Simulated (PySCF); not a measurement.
# C2H4Ge (Ge(CCH)H3): CASSCF(10,10)/6-31G(d) (spherical functions)

Aim: the vertical ionisation energy of C2H4Ge (Ge(CCH)H3) at CASSCF(10,10)/6-31G* (spherical functions), from 2 runs. Input form: a Python script.

The results are computed with PySCF 2.14.0.

1 further run of the same task is left out (set aside as unsound or not needed).

### Step 1. The system as given

C2H4Ge: 7 atoms, total charge 0, spin state singlet. As SMILES, `[H][Ge]([H])([H])[C]#C`. Geometry: a GFN2-xTB relaxation, a rough one for these elements and not checked as a minimum.

Bond lengths: Ge1–C2 1.890 Å, C2–C3 1.203 Å, C3–H4 1.053 Å, Ge1–H5 1.491 Å, Ge1–H6 1.490 Å, Ge1–H7 1.490 Å. Angles: Ge1–C2–C3 179.4°, C2–Ge1–H5 108.9°, C2–Ge1–H6 109.0°, C2–Ge1–H7 108.7°, C2–C3–H4 179.5°, H5–Ge1–H6 110.0°, H5–Ge1–H7 110.1°, H6–Ge1–H7 110.1°.

### Step 2. The energy at CASSCF(10,10)/6-31G(d) (spherical functions)

File geometry.xyz:

```xyz
7

Ge     0.003400     0.010060    -1.097620
C     -0.003950     0.001180     0.792420
C     -0.008540    -0.017800     1.995170
H     -0.007790    -0.026800     3.048120
H      1.415910     0.016470    -1.573760
H     -0.703620     1.229710    -1.579890
H     -0.695410    -1.212820    -1.584440
```

File run.py:

```python
import numpy
from pyscf import gto, scf, mp, mcscf

mol = gto.Mole()
mol.atom = 'geometry.xyz'
mol.basis = '6-31g*'
mol.max_memory = 1860
mol.verbose = 3
mol.spin = 0
mol.build()

mf = mol.RHF()
mf.conv_tol = 1e-10
mf.kernel()
if not mf.converged:
    mf = mf.newton().run(mf.mo_coeff, mf.mo_occ)

pt = mp.MP2(scf.addons.convert_to_uhf(mf)).run()
noons, natorbs = mcscf.addons.make_natural_orbitals(pt)
print('natural occupations', numpy.round(noons[:40], 4))
cas = mcscf.CASSCF(mf, 10, 10)
cas.fix_spin_(ss=0.0)
cas.natorb = True
cas.kernel(natorbs)
e_tot = cas.e_tot
print('E = %.10f Eh' % e_tot)
```

Run with:

```
$ OMP_NUM_THREADS=1 python run.py
```

What it wrote:

```text
converged SCF energy = -2153.0591383401
E(UMP2) = -2153.59435228409  E_corr = -0.53521394399495
E(SCS-UMP2) = -2153.56971071456  E_corr = -0.510572374461624
natural occupations [2.     2.     2.     2.     2.     1.9998 1.9998 1.9995 1.9991 1.9991
 1.9988 1.9918 1.9918 1.9918 1.9916 1.9916 1.9847 1.9817 1.978  1.978
 1.9726 1.9617 1.9327 1.9327 0.0538 0.0538 0.022  0.0193 0.0147 0.0147
 0.0135 0.0126 0.011  0.011  0.0094 0.0083 0.0083 0.0077 0.0075 0.0075]
CASSCF energy = -2153.20434182552
CASCI E = -2153.20434182552  E(CI) = -24.7686806968431  S^2 = 0.0000000
E = -2153.2043418255 Eh
```

Wall time 63 s (1 thread of Intel Xeon Platinum 8488C (Sapphire Rapids), shared host); peak memory 0.22 GiB.

### Step 3. The doublet cation at the same level

File calc.py:

```python
import numpy
from pyscf import gto, scf, mp, mcscf

system = gto.M(
    atom='''
Ge     0.006425     0.019011    -2.074201
C     -0.007464     0.002230     1.497457
C     -0.016138    -0.033637     3.770325
H     -0.014721    -0.050645     5.760112
H      2.675682     0.031124    -2.973975
H     -1.329649     2.323815    -2.985559
H     -1.314134    -2.291898    -2.994158
''',
    max_memory=1860,
    spin=1,
    charge=1,
    verbose=3,
    basis='6-31g*',
    unit='bohr',
)

myscf = scf.ROHF(system)
myscf.conv_tol = 1e-10
myscf.kernel()
if not myscf.converged:
    myscf = myscf.newton().run(myscf.mo_coeff, myscf.mo_occ)

pt = mp.MP2(scf.addons.convert_to_uhf(myscf)).run()
noons, natorbs = mcscf.addons.make_natural_orbitals(pt)
print('natural occupations', numpy.round(noons[:40], 4))
cas = mcscf.CASSCF(myscf, 10, 9)
cas.fix_spin_(ss=0.75)
cas.natorb = True
cas.kernel(natorbs)
e_tot = cas.e_tot
print('E(%s) = %.9f' % ('CASSCF', e_tot))
```

Run with:

```
$ OMP_NUM_THREADS=1 python calc.py
```

What it wrote:

```text
converged SCF energy = -2152.71976824529
E(UMP2) = -2153.2036165134  E_corr = -0.48384826810953
E(SCS-UMP2) = -2153.18279496099  E_corr = -0.463026715700574
natural occupations [2.     2.     2.     2.     2.     1.9998 1.9998 1.9995 1.9991 1.9991
 1.9987 1.9918 1.9918 1.9917 1.9916 1.9915 1.9844 1.9816 1.9767 1.9752
 1.9745 1.9654 1.944  0.9829 0.0456 0.0244 0.0187 0.0165 0.0141 0.0131
 0.0125 0.0109 0.0109 0.0104 0.0084 0.0079 0.0079 0.0067 0.0066 0.0046]
CASSCF energy = -2152.83892816032
CASCI E = -2152.83892816032  E(CI) = -24.1064227077140  S^2 = 0.7500000
E(CASSCF) = -2152.838928160
```

It took 51 s on 1 thread of Intel Xeon Platinum 8488C (Sapphire Rapids), shared host; peak memory 0.22 GiB.

### Step 4. What came out

Level: CASSCF(10,10)/6-31G* (spherical functions).

```
                                             quantity           value
                         singlet C2H4Ge: total energy  -2153.20434 Eh
 singlet C2H4Ge: dipole moment (Hartree–Fock density)          0.05 D
  singlet C2H4Ge: HOMO energy (Hartree–Fock orbitals)       -10.65 eV
  singlet C2H4Ge: LUMO energy (Hartree–Fock orbitals)         4.04 eV
singlet C2H4Ge: HOMO–LUMO gap (Hartree–Fock orbitals)        14.68 eV
                         doublet cation: total energy  -2152.83893 Eh
   vertical ionisation energy (to the doublet cation)        9.943 eV
```

**Reading.** The vertical ionisation energy comes to 9.94 eV (229 kcal/mol).
